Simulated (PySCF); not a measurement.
# C₃H₅NOSi: core binding energies at several levels of theory, part 2 of 4

PySCF 2.14.0. Atoms count from 0. The steps go on from the part before.

## 4. X-ray photoelectron lines: PBE0, X2C

What the job is given:

```
{"job": {"kind": "xps", "xc": "PBE0"}, "charge": 0, "multiplicity": 1}
N     -2.598709     0.343292     0.432469
C     -1.754407     0.137042    -0.609574
O     -2.105851     0.069796    -1.767011
C     -0.349613     0.003657    -0.212320
C      0.828684    -0.114144     0.077946
Si     2.612917    -0.281808     0.476158
H     -3.588009     0.425199     0.235412
H     -2.272291     0.366752     1.387470
H      3.114693    -1.580634    -0.055792
H      2.794866    -0.242976     1.956066
H      3.358318     0.847055    -0.149966
```

Method: delta-SCF UKS PBE0, pcX-2 on the ionised atom, pcseg-1 elsewhere, spin-free X2C.

The log of the run:

```text
ground state, core basis on atom 0 (N), 144 functions
  cycle   1  E = -536.83970670  |g| = 8.14e-01
  cycle   2  E = -536.28676747  |g| = 1.83e+00
  cycle   3  E = -536.96987280  |g| = 2.14e-01
  cycle   4  E = -536.97912078  |g| = 8.87e-02
  cycle   5  E = -536.98046345  |g| = 3.61e-02
  cycle   6  E = -536.98076450  |g| = 1.24e-02
  cycle   7  E = -536.98080103  |g| = 3.49e-03
  cycle   8  E = -536.98080377  |g| = 7.86e-04
  cycle   9  E = -536.98080442  |g| = 2.34e-04
  E(ground) = -536.98096031 Eh
hole in N 1s of atom 0
  cycle   1  E = -521.37676100  |g| = 1.87e+00
  cycle   2  E = -520.87745305  |g| = 1.99e+00
  cycle   3  E = -521.93066819  |g| = 5.94e-01
  cycle   4  E = -521.98037650  |g| = 4.76e-01
  cycle   5  E = -522.06741322  |g| = 4.73e-02
  cycle   6  E = -522.06827211  |g| = 2.46e-02
  cycle   7  E = -522.06853558  |g| = 1.04e-02
  cycle   8  E = -522.06859053  |g| = 2.47e-03
  cycle   9  E = -522.06859381  |g| = 7.64e-04
  cycle  10  E = -522.06859347  |g| = 2.95e-04
  E(ion) = -522.06873707 Eh   <S^2> = 0.7601   hole on atom = 1.000   binding energy = 405.782 eV
ground state, core basis on atom 1 (C), 144 functions
  cycle   1  E = -536.97599547  |g| = 6.52e-02
  cycle   2  E = -536.97568782  |g| = 4.82e-02
  cycle   3  E = -536.97584786  |g| = 3.89e-02
  cycle   4  E = -536.97617636  |g| = 1.32e-02
  cycle   5  E = -536.97621940  |g| = 1.17e-03
  cycle   6  E = -536.97621982  |g| = 2.67e-04
  E(ground) = -536.97627102 Eh
hole in C 1s of atom 1
  cycle   1  E = -525.62356990  |g| = 1.51e+00
  cycle   2  E = -523.22481895  |g| = 2.30e+00
  cycle   3  E = -525.75673497  |g| = 7.90e-01
  cycle   4  E = -526.01390447  |g| = 5.62e-01
  cycle   5  E = -526.15551720  |g| = 1.37e-01
  cycle   6  E = -526.15423451  |g| = 1.47e-01
  cycle   7  E = -526.16335701  |g| = 2.92e-02
  cycle   8  E = -526.16370933  |g| = 8.11e-03
  cycle   9  E = -526.16375246  |g| = 3.11e-03
  cycle  10  E = -526.16376525  |g| = 1.72e-03
  cycle  11  E = -526.16377523  |g| = 1.15e-03
  cycle  12  E = -526.16378327  |g| = 6.14e-04
  cycle  13  E = -526.16378639  |g| = 3.32e-04
  E(ion) = -526.16387144 Eh   <S^2> = 0.7700   hole on atom = 1.000   binding energy = 294.220 eV
ground state, core basis on atom 2 (O), 144 functions
  cycle   1  E = -536.99692222  |g| = 9.43e-02
  cycle   2  E = -536.99611800  |g| = 7.57e-02
  cycle   3  E = -536.99640678  |g| = 6.44e-02
  cycle   4  E = -536.99715955  |g| = 5.48e-03
  cycle   5  E = -536.99716592  |g| = 1.42e-03
  cycle   6  E = -536.99716551  |g| = 5.54e-04
  cycle   7  E = -536.99716537  |g| = 1.06e-04
  E(ground) = -536.99710410 Eh
hole in O 1s of atom 2
  cycle   1  E = -516.44309047  |g| = 2.23e+00
  cycle   2  E = -516.08984976  |g| = 2.12e+00
  cycle   3  E = -517.18025745  |g| = 4.79e-01
  cycle   4  E = -517.17404858  |g| = 4.61e-01
  cycle   5  E = -517.27782637  |g| = 9.34e-02
  cycle   6  E = -517.28157071  |g| = 3.29e-02
  cycle   7  E = -517.28202648  |g| = 9.12e-03
  cycle   8  E = -517.28207666  |g| = 1.94e-03
  cycle   9  E = -517.28207950  |g| = 8.46e-04
  cycle  10  E = -517.28208066  |g| = 2.43e-04
  E(ion) = -517.28202686 Eh   <S^2> = 0.7591   hole on atom = 1.000   binding energy = 536.475 eV
ground state, core basis on atom 3 (C), 144 functions
  cycle   1  E = -536.97349842  |g| = 7.73e-02
  cycle   2  E = -536.97170689  |g| = 1.08e-01
  cycle   3  E = -536.97385120  |g| = 3.05e-02
  cycle   4  E = -536.97401824  |g| = 9.99e-03
  cycle   5  E = -536.97404169  |g| = 2.19e-03
  cycle   6  E = -536.97404343  |g| = 2.44e-04
  E(ground) = -536.97403017 Eh
hole in C 1s of atom 3
  cycle   1  E = -525.72562867  |g| = 1.52e+00
  cycle   2  E = -524.51967040  |g| = 2.09e+00
  cycle   3  E = -526.16203582  |g| = 5.54e-01
  cycle   4  E = -526.22977315  |g| = 4.20e-01
  cycle   5  E = -526.29140666  |g| = 1.34e-01
  cycle   6  E = -526.29845641  |g| = 5.01e-02
  cycle   7  E = -526.29980116  |g| = 1.04e-02
  cycle   8  E = -526.29992484  |g| = 7.65e-03
  cycle   9  E = -526.30001927  |g| = 3.61e-03
  cycle  10  E = -526.30009219  |g| = 1.59e-03
  cycle  11  E = -526.30009516  |g| = 3.79e-04
  E(ion) = -526.30012848 Eh   <S^2> = 0.8047   hole on atom = 1.000   binding energy = 290.452 eV
ground state, core basis on atom 4 (C), 144 functions
  cycle   1  E = -536.97277033  |g| = 6.55e-02
  cycle   2  E = -536.97162203  |g| = 7.45e-02
  cycle   3  E = -536.97258673  |g| = 4.17e-02
  cycle   4  E = -536.97302314  |g| = 1.76e-03
  cycle   5  E = -536.97302455  |g| = 5.41e-04
  cycle   6  E = -536.97302427  |g| = 2.26e-04
  E(ground) = -536.97312547 Eh
hole in C 1s of atom 4
  cycle   1  E = -525.73493064  |g| = 1.52e+00
  cycle   2  E = -523.63748298  |g| = 2.40e+00
  cycle   3  E = -526.02662137  |g| = 7.95e-01
  cycle   4  E = -526.19974742  |g| = 5.26e-01
  cycle   5  E = -526.28025432  |g| = 2.65e-01
  cycle   6  E = -526.31054658  |g| = 4.84e-02
  cycle   7  E = -526.31168539  |g| = 1.86e-02
  cycle   8  E = -526.31195920  |g| = 1.07e-02
  cycle   9  E = -526.31211219  |g| = 6.83e-03
  cycle  10  E = -526.31220658  |g| = 3.72e-03
  cycle  11  E = -526.31226723  |g| = 8.86e-04
  cycle  12  E = -526.31226810  |g| = 3.13e-04
  E(ion) = -526.31236412 Eh   <S^2> = 0.8044   hole on atom = 1.000   binding energy = 290.094 eV
ground state, core basis on atom 5 (Si), 155 functions
  cycle   1  E = -537.03425788  |g| = 2.09e-01
  cycle   2  E = -537.03429956  |g| = 3.05e-02
  cycle   3  E = -537.03416897  |g| = 3.37e-02
  cycle   4  E = -537.03438096  |g| = 1.54e-02
  cycle   5  E = -537.03443884  |g| = 1.79e-03
  cycle   6  E = -537.03444046  |g| = 4.60e-04
  E(ground) = -537.03454440 Eh
hole in Si 1s of atom 5
  cycle   1  E = -468.15577580  |g| = 4.38e+00
  cycle   2  E = -467.51232226  |g| = 2.35e+00
  cycle   3  E = -467.68773551  |g| = 1.61e+00
  cycle   4  E = -469.08861959  |g| = 5.46e-01
  cycle   5  E = -469.19423149  |g| = 2.70e-01
  cycle   6  E = -469.22246949  |g| = 1.22e-01
  cycle   7  E = -469.22857412  |g| = 3.79e-02
  cycle   8  E = -469.22921271  |g| = 6.95e-03
  cycle   9  E = -469.22923115  |g| = 3.27e-03
  cycle  10  E = -469.22923635  |g| = 8.61e-04
  cycle  11  E = -469.22923619  |g| = 1.95e-04
  E(ion) = -469.22932924 Eh   <S^2> = 0.7519   hole on atom = 1.000   binding energy = 1845.074 eV
hole in Si 2p of atom 5
  cycle   1  E = -532.76595096  |g| = 1.22e+00
  cycle   2  E = -532.62555456  |g| = 1.06e+00
  cycle   3  E = -532.90245270  |g| = 5.92e-01
  cycle   4  E = -533.08018682  |g| = 1.48e-01
  cycle   5  E = -533.08917513  |g| = 5.62e-02
  cycle   6  E = -533.09044624  |g| = 2.53e-02
  cycle   7  E = -533.09068591  |g| = 1.01e-02
  cycle   8  E = -533.09073183  |g| = 1.58e-03
  cycle   9  E = -533.09073383  |g| = 6.53e-04
  cycle  10  E = -533.09073448  |g| = 2.97e-04
  E(ion) = -533.09081167 Eh   <S^2> = 0.7524   hole on atom = 1.002   binding energy = 107.314 eV
  2p3/2 = 107.088 eV   2p1/2 = 107.704 eV
```

Run time: 53 s. Hardware: 1 thread of Arm Neoverse V1, shared host; peak memory 0.64 GiB.

Binding energies by hole, beside the orbital energy of the ground state; the difference holds orbital relaxation and, for a density functional, its self-interaction error:

| hole | stands for | environment | ΔSCF (eV; 2p as the shell's mean) | −ε (eV) | ⟨S²⟩ |
| --- | --- | --- | --- | --- | --- |
| N1s on N0 | N0 | amide-type nitrogen | 405.78 | 392.7 | 0.760 |
| C1s on C1 | C1 | amide carbonyl carbon | 294.22 | 281.9 | 0.770 |
| O1s on O2 | O2 | amide-type carbonyl oxygen | 536.47 | 522.5 | 0.759 |
| C1s on C3 | C3 | alkyne carbon | 290.45 | 279.1 | 0.805 |
| C1s on C4 | C4 | alkyne carbon | 290.09 | 278.8 | 0.804 |
| Si1s on Si5 | Si5 | silicon bonded to C, 3 H | 1845.07 | 1807.2 | 0.752 |
| Si2p on Si5 | Si5 | silicon bonded to C, 3 H | 107.29 | 100.1 | 0.752 |

With the spin-orbit splitting: Si5 2p3/2 107.09, 2p1/2 107.70 eV. The table gives each 2p level as the mean over the whole 2p shell (two parts 2p3/2, one part 2p1/2), which differs a little from the single hole in the log.

## 5. X-ray photoelectron lines: PBE, X2C

Settings changed since step 4:

```diff
@@ -1,2 +1,2 @@
-{"job": {"kind": "xps", "xc": "PBE0"}, "charge": 0, "multiplicity": 1}
+{"job": {"kind": "xps", "xc": "PBE"}, "charge": 0, "multiplicity": 1}
 N     -2.598709     0.343292     0.432469
```

With the program's defaults for keys left out, this is: delta-SCF UKS PBE, pcX-2 on the ionised atom, pcseg-1 elsewhere, spin-free X2C.

The log of the run:

```text
ground state, core basis on atom 0 (N), 144 functions
  cycle   1  E = -536.78575730  |g| = 8.95e-01
  cycle   2  E = -534.97167670  |g| = 2.77e+00
  cycle   3  E = -536.86784372  |g| = 5.82e-01
  cycle   4  E = -536.93218903  |g| = 3.18e-01
  cycle   5  E = -536.94028421  |g| = 2.53e-01
  cycle   6  E = -536.95642768  |g| = 4.56e-02
  cycle   7  E = -536.95692725  |g| = 1.69e-02
  cycle   8  E = -536.95700290  |g| = 3.14e-03
  cycle   9  E = -536.95700554  |g| = 8.46e-04
  cycle  10  E = -536.95700498  |g| = 3.83e-04
  E(ground) = -536.95718259 Eh
hole in N 1s of atom 0
  cycle   1  E = -521.36587625  |g| = 1.88e+00
  cycle   2  E = -513.97458957  |g| = 3.59e+00
  cycle   3  E = -521.38394123  |g| = 1.03e+00
  cycle   4  E = -521.17963798  |g| = 1.40e+00
  cycle   5  E = -522.03160649  |g| = 1.95e-01
  cycle   6  E = -522.01319757  |g| = 3.01e-01
  cycle   7  E = -522.05807310  |g| = 6.80e-02
  cycle   8  E = -522.06014895  |g| = 2.41e-02
  cycle   9  E = -522.06042646  |g| = 4.48e-03
  cycle  10  E = -522.06043870  |g| = 1.10e-03
  cycle  11  E = -522.06043869  |g| = 2.83e-04
  E(ion) = -522.06059851 Eh   <S^2> = 0.7582   hole on atom = 1.000   binding energy = 405.357 eV
ground state, core basis on atom 1 (C), 144 functions
  cycle   1  E = -536.95142010  |g| = 7.97e-02
  cycle   2  E = -536.95012270  |g| = 8.03e-02
  cycle   3  E = -536.94991506  |g| = 8.30e-02
  cycle   4  E = -536.95146157  |g| = 3.20e-02
  cycle   5  E = -536.95170742  |g| = 3.88e-03
  cycle   6  E = -536.95171066  |g| = 3.42e-04
  E(ground) = -536.95176004 Eh
hole in C 1s of atom 1
  cycle   1  E = -525.62325015  |g| = 1.53e+00
  cycle   2  E = -522.05415326  |g| = 2.82e+00
  cycle   3  E = -525.47693469  |g| = 1.01e+00
  cycle   4  E = -525.75141852  |g| = 8.89e-01
  cycle   5  E = -526.11271243  |g| = 3.34e-01
  cycle   6  E = -526.10289479  |g| = 3.76e-01
  cycle   7  E = -526.16719025  |g| = 5.92e-02
  cycle   8  E = -526.16872702  |g| = 2.85e-02
  cycle   9  E = -526.16899081  |g| = 9.92e-03
  cycle  10  E = -526.16905017  |g| = 2.59e-03
  cycle  11  E = -526.16905410  |g| = 4.21e-04
  E(ion) = -526.16913975 Eh   <S^2> = 0.7622   hole on atom = 1.000   binding energy = 293.410 eV
ground state, core basis on atom 2 (O), 144 functions
  cycle   1  E = -536.97286184  |g| = 1.19e-01
  cycle   2  E = -536.96897089  |g| = 1.49e-01
  cycle   3  E = -536.97038555  |g| = 1.21e-01
  cycle   4  E = -536.97319176  |g| = 1.75e-02
  cycle   5  E = -536.97326056  |g| = 2.82e-03
  cycle   6  E = -536.97326088  |g| = 2.81e-03
  cycle   7  E = -536.97326287  |g| = 5.90e-04
  cycle   8  E = -536.97326366  |g| = 1.39e-04
  E(ground) = -536.97316297 Eh
hole in O 1s of atom 2
  cycle   1  E = -516.42906605  |g| = 2.25e+00
  cycle   2  E = -515.23052952  |g| = 2.61e+00
  cycle   3  E = -516.88212079  |g| = 8.50e-01
  cycle   4  E = -516.78539763  |g| = 9.15e-01
  cycle   5  E = -517.24673730  |g| = 2.13e-01
  cycle   6  E = -517.26013867  |g| = 1.41e-01
  cycle   7  E = -517.26863234  |g| = 4.48e-02
  cycle   8  E = -517.26975200  |g| = 9.66e-03
  cycle   9  E = -517.26979811  |g| = 1.80e-03
  cycle  10  E = -517.26980068  |g| = 6.45e-04
  cycle  11  E = -517.26979997  |g| = 1.77e-04
  E(ion) = -517.26971054 Eh   <S^2> = 0.7574   hole on atom = 1.000   binding energy = 536.158 eV
ground state, core basis on atom 3 (C), 144 functions
  cycle   1  E = -536.94916682  |g| = 8.85e-02
  cycle   2  E = -536.94405012  |g| = 1.64e-01
  cycle   3  E = -536.94898781  |g| = 5.95e-02
  cycle   4  E = -536.94961627  |g| = 2.28e-02
  cycle   5  E = -536.94974622  |g| = 6.33e-03
  cycle   6  E = -536.94975558  |g| = 1.18e-03
  cycle   7  E = -536.94975628  |g| = 3.08e-04
  E(ground) = -536.94971132 Eh
hole in C 1s of atom 3
  cycle   1  E = -525.71931606  |g| = 1.53e+00
  cycle   2  E = -522.05372123  |g| = 3.00e+00
  cycle   3  E = -526.03654974  |g| = 6.79e-01
  cycle   4  E = -523.66020956  |g| = 2.06e+00
  cycle   5  E = -526.24501334  |g| = 3.13e-01
  cycle   6  E = -526.26979483  |g| = 2.32e-01
  cycle   7  E = -526.28543339  |g| = 1.43e-01
  cycle   8  E = -526.29540603  |g| = 2.70e-02
  cycle   9  E = -526.29562636  |g| = 1.45e-02
  cycle  10  E = -526.29573445  |g| = 2.65e-03
  cycle  11  E = -526.29574190  |g| = 1.25e-03
  cycle  12  E = -526.29574337  |g| = 6.21e-04
  cycle  13  E = -526.29574396  |g| = 1.57e-04
  E(ion) = -526.29575609 Eh   <S^2> = 0.7817   hole on atom = 1.000   binding energy = 289.909 eV
ground state, core basis on atom 4 (C), 144 functions
  cycle   1  E = -536.94840123  |g| = 8.17e-02
  cycle   2  E = -536.94379724  |g| = 1.39e-01
  cycle   3  E = -536.94742786  |g| = 7.20e-02
  cycle   4  E = -536.94878276  |g| = 6.33e-03
  cycle   5  E = -536.94879128  |g| = 2.30e-03
  cycle   6  E = -536.94879235  |g| = 9.38e-04
  cycle   7  E = -536.94879113  |g| = 2.28e-04
  E(ground) = -536.94890005 Eh
hole in C 1s of atom 4
  cycle   1  E = -525.72799729  |g| = 1.53e+00
  cycle   2  E = -520.20199092  |g| = 3.13e+00
  cycle   3  E = -525.48777333  |g| = 1.32e+00
  cycle   4  E = -526.10262288  |g| = 6.85e-01
  cycle   5  E = -526.11641167  |g| = 6.21e-01
  cycle   6  E = -526.25996253  |g| = 3.16e-01
  cycle   7  E = -526.30534885  |g| = 6.87e-02
  cycle   8  E = -526.30664473  |g| = 5.09e-02
  cycle   9  E = -526.30780987  |g| = 1.03e-02
  cycle  10  E = -526.30786333  |g| = 2.25e-03
  cycle  11  E = -526.30786857  |g| = 7.63e-04
  cycle  12  E = -526.30786982  |g| = 3.74e-04
  E(ion) = -526.30796513 Eh   <S^2> = 0.7816   hole on atom = 1.000   binding energy = 289.555 eV
ground state, core basis on atom 5 (Si), 155 functions
  cycle   1  E = -537.01123993  |g| = 2.67e-01
  cycle   2  E = -537.01123909  |g| = 4.48e-02
  cycle   3  E = -537.01095324  |g| = 4.88e-02
  cycle   4  E = -537.01111609  |g| = 3.69e-02
  cycle   5  E = -537.01147213  |g| = 5.04e-03
  cycle   6  E = -537.01147725  |g| = 9.14e-04
  cycle   7  E = -537.01147921  |g| = 3.02e-04
  E(ground) = -537.01159227 Eh
hole in Si 1s of atom 5
  cycle   1  E = -468.16804175  |g| = 4.41e+00
  cycle   2  E = -461.25948865  |g| = 3.56e+00
  cycle   3  E = -437.55455221  |g| = 4.93e+00
  cycle   4  E = -468.46900950  |g| = 1.27e+00
  cycle   5  E = -468.28656586  |g| = 1.51e+00
  cycle   6  E = -469.15410036  |g| = 4.39e-01
  cycle   7  E = -469.21358859  |g| = 2.51e-01
  cycle   8  E = -469.24546282  |g| = 1.09e-01
  cycle   9  E = -469.25000071  |g| = 5.49e-02
  cycle  10  E = -469.25127531  |g| = 2.03e-02
  cycle  11  E = -469.25146113  |g| = 5.14e-03
  cycle  12  E = -469.25147437  |g| = 1.34e-03
  cycle  13  E = -469.25147541  |g| = 3.30e-04
  E(ion) = -469.25157580 Eh   <S^2> = 0.7514   hole on atom = 1.000   binding energy = 1843.844 eV
hole in Si 2p of atom 5
  cycle   1  E = -532.75421007  |g| = 1.23e+00
  cycle   2  E = -526.18898994  |g| = 2.81e+00
  cycle   3  E = -531.58656616  |g| = 1.55e+00
  cycle   4  E = -533.00308076  |g| = 3.77e-01
  cycle   5  E = -532.97584985  |g| = 4.61e-01
  cycle   6  E = -533.05332444  |g| = 2.41e-01
  cycle   7  E = -533.08056221  |g| = 6.65e-02
  cycle   8  E = -533.08193646  |g| = 4.16e-02
  cycle   9  E = -533.08276303  |g| = 5.44e-03
  cycle  10  E = -533.08278042  |g| = 8.84e-04
  cycle  11  E = -533.08278037  |g| = 3.99e-04
  E(ion) = -533.08286221 Eh   <S^2> = 0.7515   hole on atom = 1.002   binding energy = 106.906 eV
  2p3/2 = 106.675 eV   2p1/2 = 107.299 eV
```

Run time: 26 s. Hardware: 1 thread of Arm Neoverse V1, shared host; peak memory 0.53 GiB.

Binding energies by hole, beside the orbital energy of the ground state; the difference holds orbital relaxation and, for a density functional, its self-interaction error:

| hole | stands for | environment | ΔSCF (eV; 2p as the shell's mean) | −ε (eV) | ⟨S²⟩ |
| --- | --- | --- | --- | --- | --- |
| N1s on N0 | N0 | amide-type nitrogen | 405.36 | 381.8 | 0.758 |
| C1s on C1 | C1 | amide carbonyl carbon | 293.41 | 272.4 | 0.762 |
| O1s on O2 | O2 | amide-type carbonyl oxygen | 536.16 | 510.0 | 0.757 |
| C1s on C3 | C3 | alkyne carbon | 289.91 | 269.7 | 0.782 |
| C1s on C4 | C4 | alkyne carbon | 289.55 | 269.4 | 0.782 |
| Si1s on Si5 | Si5 | silicon bonded to C, 3 H | 1843.84 | 1784.0 | 0.751 |
| Si2p on Si5 | Si5 | silicon bonded to C, 3 H | 106.88 | 94.6 | 0.752 |

With the spin-orbit splitting: Si5 2p3/2 106.68, 2p1/2 107.30 eV. The table gives each 2p level as the mean over the whole 2p shell (two parts 2p3/2, one part 2p1/2), which differs a little from the single hole in the log.

(Part 2 of 4 ends here.)
